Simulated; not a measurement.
Working through the interaction energy of a dimer with the counterpoise correction of CH3BrSi, SMILES C[Si]Br

Computed with an electronic-structure code, Python API.

Typed at the interpreter:
```pycon
>>> import dft as az
>>> config = {
...     'basis': 'def2-SVPD',
...     'method': 'mp2',
... }
>>> FIRST = [
...     ('C', (-0.4176, 0.3582, -0.1975)),
...     ('Si', (0.0775, -0.7394, 1.1318)),
...     ('Br', (2.0226, -1.5858, 0.5805)),
...     ('H', (0.3168, 1.2361, -0.3529)),
...     ('H', (-1.4387, 0.8366, 0.0048)),
...     ('H', (-0.5605, -0.1055, -1.1667)),
... ]
>>> SECOND = [
...     ('C', (-2.0693, 2.0716, 2.9834)),
...     ('Si', (-2.2011, 1.0461, 4.4489)),
...     ('Br', (-2.0527, 2.3766, 6.1843)),
...     ('H', (-2.9176, 2.8514, 2.9024)),
...     ('H', (-2.1238, 1.4491, 2.0232)),
...     ('H', (-1.1365, 2.6105, 2.8643)),
... ]
>>> def energy(atoms, ghosts=()):
...     molecule = az.Crystal.molecule()
...     for symbol, xyz in atoms:
...         molecule = molecule.atom(symbol, xyz)
...     calc = (
...         molecule.calculation()
...         .basis(gaussian=config['basis'])
...         .correlation(config['method'])
...     )
...     deck = calc.input()
...     if ghosts:
...         deck = deck.set(az.key.basis.gaussian.ghost_atoms, [{'symbol': s, 'position_ang': list(xyz)} for s, xyz in ghosts])
...     return az.Session.from_dict(deck).plan().execute().report['free_energy_ev']
...
>>> # ghost atoms carry the functions of the partner
>>> both = energy(FIRST + SECOND)
>>> alone = energy(FIRST) + energy(SECOND)
>>> ghosted = energy(FIRST, SECOND) + energy(SECOND, FIRST)
>>> print(f'dimer {both:.6f} eV')
dimer -157880.737372 eV
>>> print(f'interaction, uncorrected   {96.485332 * (both - alone):8.3f} kJ/mol')
interaction, uncorrected     -9.476 kJ/mol
>>> print(f'interaction, counterpoise  {96.485332 * (both - ghosted):8.3f} kJ/mol')
interaction, counterpoise    -0.761 kJ/mol
>>> print(f'basis-set superposition    {96.485332 * (alone - ghosted):8.3f} kJ/mol')
basis-set superposition       8.715 kJ/mol
```

Uncorrected it is -9.476 kJ/mol, with the counterpoise correction -0.761 kJ/mol; the difference, 8.715 kJ/mol, is the superposition error.

Caveats:
- Total energies depend on the basis set; only differences at equal settings carry meaning.
- The dimer is a generated trial pose of unrelaxed monomers, not a minimum, so the figure is no binding energy, and the basis set is small.
- Wall time of the script: 67 s on 1 thread of Arm Neoverse V1, with other jobs on the host, peak memory 0.85 GiB.
